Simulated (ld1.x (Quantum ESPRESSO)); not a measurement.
# C: generating and testing an ultrasoft potential

Aim: build the potential from the settings below, then test how well it stands in for the atom: other configurations, scattering, ghost states and the plane-wave cutoff that it needs.

Program: ld1.x (Quantum ESPRESSO) 7.5. Reference atom: LDA (PZ), scalar-relativistic, spherical and spin-unpolarised. All values are calculated.

## 1. Settings

Typed settings, in words:

* element: carbon (C, Z = 6)
* type: ultrasoft
* frozen core: [He]
* valence charge: 4
* reference configuration: 2s2 2p2
* partial waves: 2s (bound): rcut 0.80, rcutus 1.00 bohr; 2s channel at 0.6 Ry: rcut 0.80, rcutus 1.00 bohr; 2p (bound): rcut 1.90, rcutus 2.60 bohr; 2p channel at 0.45 Ry: rcut 1.90, rcutus 2.60 bohr; 3d channel at -0.15 Ry: rcut 1.85, rcutus 2.10 bohr; 3d channel at 0.8 Ry: rcut 1.85, rcutus 2.10 bohr
* local potential: all-electron potential smoothed inside 1.10 bohr (lloc = -1)
* core correction: Bessel-smoothed model core inside 0.80 bohr
* augmentation charge: PSQ, inside the norm-conserving radii

The nodes and maxima of the atom's own shells, from an earlier all-electron run, set the scale for the radii.

All-electron outer shells of the reference configuration (LDA (PZ), scalar-relativistic, ld1.x):

| shell | level (eV) | outermost node (bohr) | outermost maximum (bohr) |
| --- | --- | --- | --- |
| 1s | -270.81 | – | 0.18 |
| 2s | -13.64 | 0.38 | 1.22 |
| 2p | -5.42 | – | 1.19 |

## 2. The generation run

Contents of C.in:

```
 &input
   title='C', zed=6., rel=1, dft='PZ', iswitch=3,
   config='[He] 2s2 2p2 3d-2',
   nld=3, rlderiv=2.85, eminld=-3.0, emaxld=5.0, deld=0.02
 /
 &inputp
   pseudotype=3, tm=.true., lloc=-1, rcloc=1.10,
   nlcc=.true., new_core_ps=.true., rcore=0.80,
   which_augfun='PSQ', rmatch_augfun_nc=.true.,
   file_pseudopw='C.UPF', file_wfcaegen='ae.wfc', file_wfcncgen='nc.wfc', file_beta='beta', file_chi='chi', file_wfcusgen='us.wfc'
 /
6
2S  1  0   2.00   0.00  0.80  1.00  0.0
2S  1  0   0.00   0.60  0.80  1.00  0.0
2P  2  1   2.00   0.00  1.90  2.60  0.0
2P  2  1   0.00   0.45  1.90  2.60  0.0
3D  3  2  -2.00  -0.15  1.85  2.10  0.0
3D  3  2  -2.00   0.80  1.85  2.10  0.0
 &test
   configts(1)='2s2 2p2'
 /
```

Run with:

```sh
ld1.x < C.in > C.out
```

Output in C.out (without the banner and most projector matrices):

```text
     Program LD1 v.7.5
     --------------------------- All-electron run ----------------------------

     C
     scalar relativistic calculation

     atomic number is  6.00
     dft =PZ   lsd =0 sic =0 latt =0  beta=0.20 tr2=1.0E-14
     Exchange-correlation= PZ
                           (   1   1   0   0   0   0   0)
     mesh =1073 r(mesh) = 100.30751 a.u. xmin = -7.00 dx = 0.01250
     1 Ry =  13.60569312 eV, c = 137.03599908

     n l     nl                  e(Ry)          e(Ha)          e(eV)
     1 0     1S 1( 2.00)       -19.9045        -9.9522      -270.8145
     2 0     2S 1( 2.00)        -1.0028        -0.5014       -13.6439
     2 1     2P 1( 2.00)        -0.3984        -0.1992        -5.4201

     final scf error:  4.8E-15 reached in  19 iterations

     Etot =     -74.880852 Ry,     -37.440426 Ha,   -1018.805888 eV

     Ekin =      74.467893 Ry,      37.233946 Ha,    1013.187298 eV
     Encl =    -175.155012 Ry,     -87.577506 Ha,   -2383.105341 eV
     Eh   =      35.264635 Ry,      17.632317 Ha,     479.799801 eV
     Exc  =      -9.458368 Ry,      -4.729184 Ha,    -128.687646 eV

     normalization and overlap integrals

     s(1S/1S) =  1.000000  <r> =   0.2727  <r2> =    0.1008  r(max) =   0.1752
     s(2S/2S) =  1.000000  <r> =   1.5829  <r2> =    3.0397  r(max) =   1.2162
     s(2P/2P) =  1.000000  <r> =   1.7944  <r2> =    4.2270  r(max) =   1.1862

     ------------------------ End of All-electron run ------------------------

     --------------------- Generating US pseudopotential ---------------------

      Generating local potential from pseudized AE potential:
      Matching radius rcloc =   1.1000

      Local pseudo, rcloc= 1.087 Estimated cut-off energy=    20.20 Ry

      Computing core charge for nlcc:

       r > 0.81 : true rho core
      Core charge pseudized with two Bessel functions
      Integrated core pseudo-charge :   0.41
      Wfc-us  2S rcutus= 1.008  Estimated cut-off energy=    41.84 Ry
      Wfc-us  2S rcutus= 1.008  Estimated cut-off energy=    44.21 Ry
      Wfc-us  2P rcutus= 2.607  Estimated cut-off energy=    11.78 Ry
      Wfc-us  2P rcutus= 2.607  Estimated cut-off energy=    22.75 Ry
      Wfc-us  3D rcutus= 2.082  Estimated cut-off energy=    23.34 Ry
      Wfc-us  3D rcutus= 2.082  Estimated cut-off energy=    24.23 Ry

     Q pseudized with Bessel functions
     Expected ecutrho=     444.1848 due to l1=  0   l2=  1

     ------------------- End of pseudopotential generation -------------------

     [... the all-electron block is printed once more ...]


     Computing logarithmic derivative in   2.86340
     Computing logarithmic derivative in   2.86340
     Computing the partial wave expansion
     R is outside the sphere for l=    0 j= 0.00
     R is outside the sphere for l=    0 j= 0.00
     R is outside the sphere for l=    1 j= 0.00
     R is outside the sphere for l=    1 j= 0.00
     R is outside the sphere for l=    2 j= 0.00
     R is outside the sphere for l=    2 j= 0.00

     ---------------------- Testing the pseudopotential ----------------------

     C
     scalar relativistic calculation

     atomic number is  6.00   valence charge is  4.00
     dft =PZ   lsd =0 sic =0 latt =0  beta=0.20 tr2=1.0E-14
     mesh =1073 r(mesh) = 100.30751 xmin = -7.00 dx = 0.01250

     n l     nl             e AE (Ry)        e PS (Ry)    De AE-PS (Ry)
     1 0     2S   1( 2.00)       -1.00281       -1.00282        0.00001
     2 1     2P   1( 2.00)       -0.39837       -0.39837        0.00000

     eps = 6.0E-15  iter =  3

     Etot =     -74.880852 Ry,     -37.440426 Ha,   -1018.805888 eV
     Etotps =   -11.216122 Ry,      -5.608061 Ha,    -152.603108 eV

     Ekin =       3.427955 Ry,       1.713977 Ha,      46.639699 eV
     Encl =     -23.789586 Ry,     -11.894793 Ha,    -323.673808 eV
     Ehrt =       8.724874 Ry,       4.362437 Ha,     118.707957 eV
     Ecxc =      -3.386031 Ry,      -1.693015 Ha,     -46.069293 eV
     (Ecc =      -0.461463 Ry,      -0.230732 Ha,      -6.278528 eV)
     Epseu=       3.806667 Ry,       1.903333 Ha,      51.792338 eV

     ---------------------- End of pseudopotential test ----------------------
```

Run time: 0.93 s. Hardware: 1 thread, shared host. (Generation and the later configuration tests together.)

All-electron and pseudo partial waves u(r) = r·R(r), from the program's wave files:

```csv
r (bohr),2p AE,2p PS,2s AE,2s PS
0.130,0.0742,0.0097,-0.3513,0.0899
0.260,0.2128,0.0383,-0.2290,0.1872
0.390,0.3527,0.0835,0.0227,0.2962
0.520,0.4718,0.1423,0.2745,0.4150
0.650,0.5643,0.2105,0.4816,0.5359
0.780,0.6308,0.2835,0.6337,0.6468
0.910,0.6741,0.3565,0.7342,0.7351
1.040,0.6981,0.4250,0.7911,0.7911
1.170,0.7066,0.4851,0.8138,0.8138
1.300,0.7030,0.5338,0.8108,0.8108
1.430,0.6904,0.5692,0.7894,0.7894
1.560,0.6713,0.5906,0.7555,0.7555
1.690,0.6475,0.5984,0.7136,0.7136
1.820,0.6207,0.5940,0.6670,0.6670
1.950,0.5919,0.5795,0.6184,0.6184
2.080,0.5622,0.5577,0.5695,0.5695
2.210,0.5320,0.5310,0.5215,0.5215
2.340,0.5020,0.5020,0.4754,0.4754
2.470,0.4725,0.4725,0.4317,0.4317
2.600,0.4437,0.4437,0.3907,0.3907
2.730,0.4159,0.4159,0.3526,0.3526
2.860,0.3892,0.3892,0.3174,0.3174
2.990,0.3637,0.3637,0.2850,0.2850
3.120,0.3394,0.3394,0.2555,0.2555
3.250,0.3164,0.3164,0.2287,0.2287
3.380,0.2946,0.2946,0.2043,0.2043
```

(Continued in part 2 of 2.)
